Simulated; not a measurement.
# F2Ge2H4: molecular dynamics, part 2 of 2

Aim: follow the molecule's vibrations and see whether its bonds hold. The start is relaxed first. Runs: 40 steps of 2.5 fs under a Nosé-Hoover thermostat at 50 K; 250 steps of 1 fs at constant energy, with velocities drawn for 200 K. SMILES of the start: [F][GeH]([F])[GeH3].

RKS PBE/def2-SVP. Earlier steps stand in the parts before.

**6. Run 2**

250 steps of 1 fs at constant energy, with velocities drawn for 200 K, starting from the last frame of an earlier run, with new velocities.

The input, input.yaml:

```yaml
crystal:
  periodic: [false, false, false]
  atoms:
    - { symbol: Ge, position_ang: [-0.055234, 0.044647, 0.080427] }
    - { symbol: H, position_ang: [-0.234077, -0.383633, 1.574008] }
    - { symbol: F, position_ang: [1.672774, 0.209418, -0.224397] }
    - { symbol: Ge, position_ang: [-1.168372, 2.011192, -0.817829] }
    - { symbol: H, position_ang: [-2.499534, 1.655532, -1.514821] }
    - { symbol: H, position_ang: [-1.483143, 3.030657, 0.313235] }
    - { symbol: H, position_ang: [-0.209811, 2.642319, -1.853577] }
    - { symbol: F, position_ang: [-0.459543, -1.389562, -0.857462] }
basis:
  gaussian: { orbitals: def2-SVP }
hamiltonian:
  xc: pbe
md:
  timestep: 1.0
  n_steps: 250
  ensemble: nve
  temperature: 200.0
  initial_velocities: maxwell_boltzmann
  seed: 141275
```

The run is started by

```bash
$ dft run input.yaml --threads 4 --pin off --max-ram 5120MiB --backend cpu --events-out ev --progress --plain --runs-dir out
```

The log of the run (excerpt; [...] marks lines left out):

```text
Warning: RAYON_NUM_THREADS=4 ignored (pool sized by the plan → 4); use --threads N
[...]
Functional definition: PBE
[...]
1230 factors; their error is unknown
[...]
mean field -118496.26302102 eV, -4354.6573463705 hartree, gradient 6.2e-5 eV, S^2 0.000000; 0 other end points of the search recorded, 0 dependent functions left out
[...]
reference -118496.26305745 eV, -4354.6573477093 hartree; 43, 43 occupied and 69, 69 virtual orbitals, 1230 factors
md step     0: t =     0.00 fs  T =   200.0 K  F+E_penalty+E_count = -118496.26302102 eV  E_kin = 0.155112 eV  conserved = -118496.10790902 eV  (26 SCF iters)
[...]
md step    19: t =    19.00 fs  T =    89.7 K  F+E_penalty+E_count = -118496.17585500 eV  E_kin = 0.069595 eV  conserved = -118496.10625972 eV  (27 SCF iters)
[...]
md step    38: t =    38.00 fs  T =    62.2 K  F+E_penalty+E_count = -118496.15514624 eV  E_kin = 0.048243 eV  conserved = -118496.10690329 eV  (26 SCF iters)
[...]
md step    57: t =    57.00 fs  T =    83.8 K  F+E_penalty+E_count = -118496.17248606 eV  E_kin = 0.065026 eV  conserved = -118496.10745979 eV  (26 SCF iters)
[...]
md step    74: t =    74.00 fs  T =   154.5 K  F+E_penalty+E_count = -118496.22672041 eV  E_kin = 0.119830 eV  conserved = -118496.10689041 eV  (27 SCF iters)
md step    75: t =    75.00 fs  T =   138.7 K  F+E_penalty+E_count = -118496.21382484 eV  E_kin = 0.107559 eV  conserved = -118496.10626543 eV  (27 SCF iters)
```

**7. The output, continued: dynamics from the last frame of an earlier run**

The log, continued (excerpt; [...] marks lines left out):

```text
md step    76: t =    76.00 fs  T =   136.6 K  F+E_penalty+E_count = -118496.21221406 eV  E_kin = 0.105933 eV  conserved = -118496.10628088 eV  (27 SCF iters)
[...]
md step   100: t =   100.00 fs  T =   109.8 K  F+E_penalty+E_count = -118496.19160217 eV  E_kin = 0.085187 eV  conserved = -118496.10641499 eV  (26 SCF iters)
[...]
md step   124: t =   124.00 fs  T =   141.2 K  F+E_penalty+E_count = -118496.21602916 eV  E_kin = 0.109520 eV  conserved = -118496.10650933 eV  (27 SCF iters)
[...]
md step   148: t =   148.00 fs  T =   156.3 K  F+E_penalty+E_count = -118496.22777479 eV  E_kin = 0.121214 eV  conserved = -118496.10656065 eV  (26 SCF iters)
[...]
md step   171: t =   171.00 fs  T =   139.5 K  F+E_penalty+E_count = -118496.21453984 eV  E_kin = 0.108169 eV  conserved = -118496.10637054 eV  (26 SCF iters)
md step   172: t =   172.00 fs  T =   145.3 K  F+E_penalty+E_count = -118496.21948423 eV  E_kin = 0.112695 eV  conserved = -118496.10678949 eV  (26 SCF iters)
```

**8. The log goes on: dynamics from the last frame of an earlier run**

The log, continued (excerpt; [...] marks lines left out):

```text
md step   173: t =   173.00 fs  T =   155.2 K  F+E_penalty+E_count = -118496.22771702 eV  E_kin = 0.120355 eV  conserved = -118496.10736153 eV  (26 SCF iters)
[...]
md step   192: t =   192.00 fs  T =   162.2 K  F+E_penalty+E_count = -118496.23293806 eV  E_kin = 0.125784 eV  conserved = -118496.10715430 eV  (26 SCF iters)
[...]
md step   211: t =   211.00 fs  T =    89.5 K  F+E_penalty+E_count = -118496.17592860 eV  E_kin = 0.069414 eV  conserved = -118496.10651492 eV  (26 SCF iters)
[...]
md step   230: t =   230.00 fs  T =    99.6 K  F+E_penalty+E_count = -118496.18455719 eV  E_kin = 0.077278 eV  conserved = -118496.10727946 eV  (26 SCF iters)
[...]
md step   249: t =   249.00 fs  T =    86.1 K  F+E_penalty+E_count = -118496.17333113 eV  E_kin = 0.066759 eV  conserved = -118496.10657196 eV  (26 SCF iters)
[...]
md step   250: t =   250.00 fs  T =    77.7 K  F+E_penalty+E_count = -118496.16672963 eV  E_kin = 0.060282 eV  conserved = -118496.10644731 eV  (27 SCF iters)
Total energy: -118496.16676513 eV, -4354.6538090320 hartree
Atom 0 at    -0.036214     0.058544     0.105311 Å, force    -0.666154    -0.372272    -1.328440 eV/Å
Atom 1 at    -0.369466    -0.282993     1.557560 Å, force     0.004638    -0.360209     0.365756 eV/Å
Atom 2 at     1.686479     0.123244    -0.082129 Å, force     0.593064     0.099285     0.103698 eV/Å
Atom 3 at    -1.191070     1.992673    -0.833832 Å, force    -0.552732    -0.761275     0.013767 eV/Å
Atom 4 at    -2.546535     2.047476    -0.062398 Å, force     0.073398     0.001167    -0.156306 eV/Å
Atom 5 at    -0.474406     3.287329    -0.631694 Å, force     0.533492     0.811186     0.193714 eV/Å
Atom 6 at    -1.407630     1.756471    -2.340838 Å, force    -0.066556    -0.039281    -0.059168 eV/Å
Atom 7 at    -0.439477    -1.278471    -1.033885 Å, force     0.080851     0.621398     0.866978 eV/Å
Dipole moment:    -0.318953     0.414650     0.261296 e Å
```

Wall time 3.4 min (4 threads of Arm Neoverse V2, shared host); peak memory 0.17 GiB.

**9. Frames and traces**

The trajectory, every 10 steps (energies from step 0):

```csv
time (fs),T (K),potential energy change (meV/atom),total energy change (meV/atom)
0.0,200,0.0,0.00
10.0,104,9.4,0.12
20.0,93,10.6,0.21
30.0,125,7.4,0.05
40.0,94,10.3,0.02
50.0,107,9.2,0.15
60.0,33,16.4,0.24
70.0,144,5.6,0.10
80.0,147,5.2,0.04
90.0,106,9.3,0.16
100.0,110,8.9,0.19
110.0,100,9.7,0.05
120.0,177,2.2,0.02
130.0,92,10.7,0.19
140.0,148,5.2,0.17
150.0,168,3.2,0.07
160.0,129,7.0,0.10
170.0,145,5.5,0.18
180.0,85,11.3,0.17
190.0,172,2.8,0.03
200.0,112,8.6,0.08
210.0,82,11.6,0.18
220.0,140,6.0,0.11
230.0,100,9.8,0.08
240.0,145,5.5,0.11
250.0,78,12.0,0.18
```

time (fs), T (K) and a bar:
```
      0.0        200 ##############################
     11.0         78 ##
     22.0        134 ###############
     33.0         91 #####
     43.0         71 
     54.0         96 ######
     65.0         90 ####
     76.0        137 ###############
     87.0        117 ###########
     98.0        129 #############
    109.0         79 ##
    120.0        177 #########################
    130.0         92 #####
    141.0        175 ########################
    152.0        154 ###################
    163.0        114 ##########
    174.0        158 ####################
    185.0        110 #########
    196.0        130 ##############
    207.0         95 #####
    217.0        139 ################
    228.0         83 ###
    239.0        152 ###################
    250.0         78 ##
```

Maxima of the velocity power spectrum (cm⁻¹, relative height; resolution about 270 cm⁻¹): 700 (99), 2100 (67).

**10. Frames from the trajectory**

Positions (Å) and forces (eV/Å):

```xyz
8
time_fs=31.0 T=129 dE=0.0549
Ge   -0.050    0.001    0.055    0.237    1.296    0.669
H    -0.186   -0.433    1.541   -0.021    0.108    0.069
F     1.670    0.316   -0.189   -0.074   -0.230   -0.089
Ge   -1.163    2.039   -0.821    0.067   -0.611    0.052
H    -2.495    1.583   -1.459   -0.068    0.092   -0.036
H    -1.425    2.930    0.401   -0.057    0.192    0.133
H    -0.260    2.746   -1.848    0.046    0.008   -0.032
F    -0.499   -1.427   -0.790   -0.131   -0.855   -0.765
8
time_fs=62.0 T=75 dE=0.0979
Ge   -0.053    0.022    0.059   -0.671   -0.789   -0.746
H    -0.194   -0.244    1.570   -0.031   -0.240    0.196
F     1.655    0.328   -0.191    0.138   -0.164   -0.120
Ge   -1.160    2.030   -0.815    0.299   -0.425   -0.432
H    -2.540    1.795   -1.458   -0.053   -0.046    0.017
H    -1.242    2.961    0.378   -0.134    0.372    0.473
H    -0.162    2.638   -1.825   -0.035    0.022   -0.111
F    -0.499   -1.507   -0.828    0.487    1.270    0.723
8
time_fs=94.0 T=163 dE=0.0285
Ge   -0.083    0.035    0.070    0.463    0.281    0.144
H    -0.273   -0.358    1.547    0.002   -0.037    0.232
F     1.633    0.262   -0.235    0.103    0.044    0.135
Ge   -1.145    2.013   -0.811   -0.342   -0.092   -0.401
H    -2.574    1.626   -1.247   -0.107   -0.012   -0.056
H    -1.260    3.098    0.250    0.038    0.257    0.416
H    -0.377    2.587   -2.012    0.131   -0.052   -0.120
F    -0.401   -1.411   -0.837   -0.289   -0.389   -0.352
8
time_fs=125.0 T=153 dE=0.0370
Ge   -0.074    0.037    0.098    0.582    0.177   -0.317
H    -0.187   -0.469    1.537   -0.102    0.003    0.425
F     1.655    0.215   -0.225   -0.149    0.212    0.167
Ge   -1.163    2.010   -0.826   -0.014   -0.444   -0.148
H    -2.672    1.805   -1.063   -0.056   -0.084   -0.052
H    -0.968    3.095    0.203    0.083    0.590    0.448
H    -0.408    2.355   -2.117    0.015    0.027   -0.162
F    -0.400   -1.350   -0.896   -0.359   -0.482   -0.360
8
time_fs=156.0 T=101 dE=0.0782
Ge   -0.032    0.026    0.110   -0.880   -0.239   -1.447
H    -0.243   -0.373    1.566   -0.007   -0.329    0.437
F     1.682    0.239   -0.142    0.308   -0.084   -0.007
Ge   -1.178    2.014   -0.835   -0.107   -1.258   -0.372
H    -2.700    1.732   -0.810   -0.010    0.039    0.037
H    -0.849    3.258   -0.077    0.233    0.800    0.491
H    -0.705    2.084   -2.299    0.037    0.094   -0.088
F    -0.515   -1.348   -0.983    0.428    0.976    0.949
8
time_fs=188.0 T=136 dE=0.0510
Ge   -0.027    0.031    0.078    0.167    1.073    0.229
H    -0.259   -0.487    1.494   -0.058   -0.101    0.484
F     1.720    0.237   -0.056   -0.150   -0.145   -0.151
Ge   -1.180    1.983   -0.833   -0.254   -0.565   -0.053
H    -2.680    1.868   -0.474   -0.042   -0.026    0.058
H    -0.606    3.236   -0.234    0.286    0.702    0.305
H    -1.058    2.009   -2.362    0.101   -0.048   -0.179
F    -0.561   -1.240   -0.956   -0.051   -0.889   -0.691
8
time_fs=219.0 T=132 dE=0.0542
Ge   -0.040    0.071    0.075    0.565   -0.604   -0.185
H    -0.260   -0.485    1.475   -0.152   -0.061    0.518
F     1.725    0.172   -0.043   -0.360    0.071   -0.146
Ge   -1.178    1.963   -0.823   -0.587   -0.242   -0.328
H    -2.615    1.976   -0.244    0.009   -0.024   -0.015
H    -0.478    3.237   -0.484    0.437    0.833    0.271
H    -1.217    1.793   -2.351   -0.032   -0.046   -0.118
F    -0.526   -1.247   -0.994    0.119    0.073    0.004
8
time_fs=250.0 T=78 dE=0.0963
Ge   -0.036    0.059    0.105   -0.666   -0.372   -1.328
H    -0.369   -0.283    1.558    0.005   -0.360    0.366
F     1.687    0.123   -0.082    0.593    0.099    0.104
Ge   -1.191    1.993   -0.834   -0.553   -0.761    0.014
H    -2.546    2.047   -0.062    0.073    0.001   -0.156
H    -0.474    3.287   -0.632    0.533    0.811    0.194
H    -1.408    1.756   -2.341   -0.067   -0.039   -0.059
F    -0.440   -1.278   -1.034    0.081    0.621    0.867
```

On run 2: The temperature starts at 200 K and averages 127 K in the second half, where it ranges from 67 to 208 K. The total energy strays from its start by at most 0.25 meV/atom, 2.2 % of the mean kinetic energy, fair for a step of 1 fs. No bond forms or breaks.

**11. Summary of results**

This closing draws on all 2 parts.

| quantity | value |
| --- | --- |
| relaxation of the start | 12 moves, 0.282 eV lower |
| run 1: length | 40 steps of 2.5 fs |
| run 1: temperature, first and last step | 50 and 56 K |
| run 1: temperature, second half | mean 49 K, from 25 to 68 K |
| run 1: potential energy, second half | +5 meV/atom from this run's first step |
| run 1: largest change of the conserved energy | 0.35 meV/atom |
| run 1: bonds formed or broken | 0 |
| run 2: length | 250 steps of 1 fs |
| run 2: temperature, first and last step | 200 and 78 K |
| run 2: temperature, second half | mean 127 K, from 67 to 208 K |
| run 2: potential energy, second half | +7 meV/atom from this run's first step |
| run 2: largest change of the total energy | 0.25 meV/atom |
| run 2: bonds formed or broken | 0 |

What this shows: Mean temperatures of the second halves: 49 K, 127 K. No bond formed or broke in any run. Averages from a run of 250 fs with 8 atoms are rough. The nuclei move classically, without zero-point motion, which matters most for hydrogen.
